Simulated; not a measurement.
# CaBe2O3: what a guessed cell relaxes into, part 2 of 2

Aim: relax a trial structure of CaBe2O3 and see where it ends.

DFT PBE, scalar-relativistic, plane waves, PAW.

## Step 4: Relaxation on the finer mesh

The end of the coarse run is made exact in the group found at a tolerance of 0.06 Å and reduced to its primitive cell.

File input.yaml:

```yaml
crystal:
  lattice:
    - [4.8767790089, 0.0, 0.0]
    - [-2.4383895045, 4.2234145104, 0.0]
    - [0.0, 0.0, 2.4885923741]
  atoms:
    - { symbol: Ca, position: [0.0, 0.0, 0.0] }
    - { symbol: Be, position: [0.3333333333, 0.6666666667, 0.0] }
    - { symbol: Be, position: [0.6666666667, 0.3333333333, 0.0] }
    - { symbol: O, position: [0.5, 0.0, 0.5] }
    - { symbol: O, position: [0.5, 0.5, 0.5] }
    - { symbol: O, position: [0.0, 0.5, 0.5] }
basis:
  ecutwfc: 420
kpoints:
  mp_grid: { grid: [12, 12, 14] }
hamiltonian:
  xc: pbe
scf:
  occupations: { method: gaussian, width: 0.01 }
output:
  forces: true
  stress: true
  eigenvalues: true
relax:
  adjacent_minimum: "off"
  f_tol: 0.01
  max_steps: 80
  cell: { stress_tol: 0.05 }
```

Launch:

```console
dft run input.yaml --threads 1 --pin off --max-ram 2560MiB --backend cpu --events-out ev --progress --plain --runs-dir out
```

Log (excerpt; [...] marks lines left out):

```text
Warning: RAYON_NUM_THREADS=1 ignored (pool sized by the plan → 1); use --threads N
[...]
Pseudopotentials: kind: paw
Pseudopotential: Ca, paw, valence charge 10, recommended cutoff 420 eV (normal), Ca.paw
Pseudopotential: Be, paw, valence charge 2, recommended cutoff 420 eV (normal), Be.paw
Pseudopotential: O, paw, valence charge 6, recommended cutoff 420 eV (normal), O.paw
Functional definition: PBE
[...]
Crystal: 6 atoms, lattice volume = 51.257 Å³
Basis set: ecut = 420 eV, 987 PW (Γ), exchange–correlation on 72×72×36 points (8 copies of the dense FFT grid, shifted against one another)
Bands: 22, of which v1, the nominal top of the filled ones, is band 16 counted from 1 (15 counted from 0)
Symmetry: 24 space group operations
Space group: P6/mmm (ITA 191), of the structure as read, at distance tolerance 3.7e-5 Å
k-points: 152 of 2016
[...]
        0.000000       0.000000      -0.033431
  P = ⅓ Tr σ = -0.0113 GPa (-0.113 kbar)
--- Band table (eV; the first three rows and the last of 152) ---
[... band rows left out ...]
[...]
--- Relaxed structure (3 steps of the walk, 2 accepted, 1 SCFs on fresh bases) ---
  F+E_penalty+E_count = -3707.50529473 eV   max|allowed force component| = 3.701e-17 eV/Å   (the final SCF, on the basis selected at the relaxed cell)
  cell:  # Å, volume = 51.2520 Å³
    - [4.8768620553696564, 2.886797858728889e-11, -1.0535265142618281e-35]
    - [-2.4384310277098287, 4.223486430688079, 7.05728946820591e-37]
    - [-5.376085413130625e-36, -2.6880427065653126e-36, 2.48828020714388]
  atoms:
    - { symbol: Ca, position: [2.0064523115830786e-36, 4.948052647001073e-37, 0.0] }
    - { symbol: Be, position: [0.33333333333333337, 0.6666666666666667, 0.0] }
    - { symbol: Be, position: [0.6666666666666667, 0.3333333333333333, 0.0] }
    - { symbol: O, position: [0.5, 3.1822556442857733e-37, 0.5] }
    - { symbol: O, position: [0.5, 0.49999999999999994, 0.5] }
    - { symbol: O, position: [7.102956280800243e-37, 0.5, 0.5] }
```

Wall time 42 s (1 thread of Arm Neoverse V1, shared host); peak memory 0.43 GiB.

Step by step:

```csv
step,energy from step 1 (eV/cell),largest force component (eV/Å),pressure (GPa),volume (Å³)
1,0.0000,0.0000,-0.03,51.26
2,0.0000,0.0000,-0.03,51.26
3,0.0000,0.0000,-0.01,51.25
4,0.0000,0.0000,-0.01,51.25
```

Step 1 is the start. Step 4 repeats the geometry before it on a plane-wave basis chosen anew for that cell, so its energy need not be comparable with the rows above. Step 2 was tried and not accepted.

|  | before | after | change |
| --- | --- | --- | --- |
| a (Å) | 4.877 | 4.877 | 0.0 % |
| b (Å) | 4.877 | 4.877 | 0.0 % |
| c (Å) | 2.489 | 2.488 | 0.0 % |
| volume (Å³/atom) | 8.54 | 8.54 | 0.0 % |
| shortest distance (Å) | 1.879 | 1.879 | 0.0 % |
| space group (0.01 Å) | P6/mmm | P6/mmm | same |

The run keeps the 24 symmetry operations of the start, so it could not have lowered the symmetry.

## Step 5: Changing settings: dispersion d3bj, mixing.algorithm msr1, mixing.beta 0.05, mixing.ndim 2

File input.yaml:

```yaml
crystal:
  lattice:
    - [4.8768620554, 0.0, 0.0]
    - [-2.4384310277, 4.2234864307, 0.0]
    - [0.0, 0.0, 2.4882802071]
  atoms:
    - { symbol: Ca, position: [0.0, 0.0, 0.0] }
    - { symbol: Be, position: [0.3333333333, 0.6666666667, 0.0] }
    - { symbol: Be, position: [0.6666666667, 0.3333333333, 0.0] }
    - { symbol: O, position: [0.5, 0.0, 0.5] }
    - { symbol: O, position: [0.5, 0.5, 0.5] }
    - { symbol: O, position: [0.0, 0.5, 0.5] }
basis:
  ecutwfc: 420
kpoints:
  mp_grid: { grid: [12, 12, 14] }
hamiltonian:
  xc: pbe
  dispersion: d3bj
scf:
  occupations: { method: gaussian, width: 0.01 }
  mixing: { algorithm: msr1, beta: 0.05, ndim: 2 }
output:
  forces: true
  eigenvalues: true
  stress: true
```

Launch:

```console
dft run input.yaml --threads 1 --pin off --max-ram 2560MiB --backend cpu --events-out ev --progress --plain --runs-dir out
```

Log (excerpt; [...] marks lines left out):

```text
Warning: RAYON_NUM_THREADS=1 ignored (pool sized by the plan → 1); use --threads N
[...]
Pseudopotentials: kind: paw
Pseudopotential: Ca, paw, valence charge 10, recommended cutoff 420 eV (normal), Ca.paw
Pseudopotential: Be, paw, valence charge 2, recommended cutoff 420 eV (normal), Be.paw
Pseudopotential: O, paw, valence charge 6, recommended cutoff 420 eV (normal), O.paw
Functional definition: PBE
[...]
Crystal: 6 atoms, lattice volume = 51.252 Å³
Basis set: ecut = 420 eV, 987 PW (Γ), exchange–correlation on 72×72×36 points (8 copies of the dense FFT grid, shifted against one another)
Bands: 22, of which v1, the nominal top of the filled ones, is band 16 counted from 1 (15 counted from 0)
Symmetry: 24 space group operations
Space group: P6/mmm (ITA 191), of the structure as read, at distance tolerance 3.7e-5 Å
k-points: 152 of 2016
[...]
SCF converged after 10 iterations
Free energy (F): -3709.038601 eV
[...]
E sigma→0 (E₀):  -3709.038601 eV
Fermi energy:    10.297221 eV
[...]
--- Forces (eV/Å), atoms counted from 1 ---
  atom   1  Ca     0.00000000    -0.00000000     0.00000000
  atom   2  Be    -0.00000000    -0.00000000     0.00000000
  atom   3  Be    -0.00000000     0.00000000     0.00000000
  atom   4  O      0.00000000     0.00000000     0.00000000
  atom   5  O      0.00000000    -0.00000000     0.00000000
  atom   6  O      0.00000000     0.00000000     0.00000000
[...]
--- Stress (GPa, compression-positive) ---
       -4.748830       0.000000       0.000000
        0.000000      -4.748830       0.000000
        0.000000       0.000000      -4.961723
  P = ⅓ Tr σ = -4.8198 GPa (-48.198 kbar)
--- Band table (eV; the first three rows and the last of 152) ---
  k-point 0: bands = ["-31.8326", "-12.6114", "-12.6114", "-11.4515", "-9.4190", "-7.3913", "-7.3913", "2.5215", "4.8349", "4.8349", "8.3347", "9.3399", "9.4030", "9.4030", "9.8526", "9.8526", "10.4209", "13.1865", "13.1865", "13.7892", "16.6227"]
[...]
```

Run time: 12 s. Hardware: 1 thread of Arm Neoverse V1, shared host; peak memory 0.4 GiB.

```tsv
run	ending	energy change	pressure (GPa)	gap (eV)	force (eV/Å)	cycles	time
step 4	converged	0	0.0	0.25	0.00	-	42 s
variant	converged	-255.6 meV/atom (offset of the dispersion model)	-4.8	0.25	0.00	10	12 s
```

Changing the dispersion term and mixing moves the energy by -255.6 meV/atom, and the pressure goes from 0.0 to -4.8 GPa. The dispersion term adds attraction between atoms and pulls the pressure down.

## Step 6: What came out

What follows sums up all 2 parts. Changes of volume or cell count from the first structure of part 1.

| quantity | value |
| --- | --- |
| symmetry at the end (tolerance 0.02 Å) | space group P6/mmm (No. 191) |
| conventional cell | a = 4.877 Å, b = 4.877 Å, c = 2.488 Å, α = 90.00°, β = 90.00°, γ = 120.00° |
| volume | 8.54 Å³/atom |
| energy over the elements (uncorrected; H, N, O, F and Cl as molecules) | -1.70 eV/atom |
| gap on the mesh | 0.25 eV |

What this shows: The space group P6/mmm (No. 191) is kept, and the volume per atom shrinks by 21.5 % from the first guess. It lies below the elements, which doesn't yet make it stable: competing phases were not computed in this session. No finished test with a distortion of lower symmetry is shown, so the end may be a saddle point.
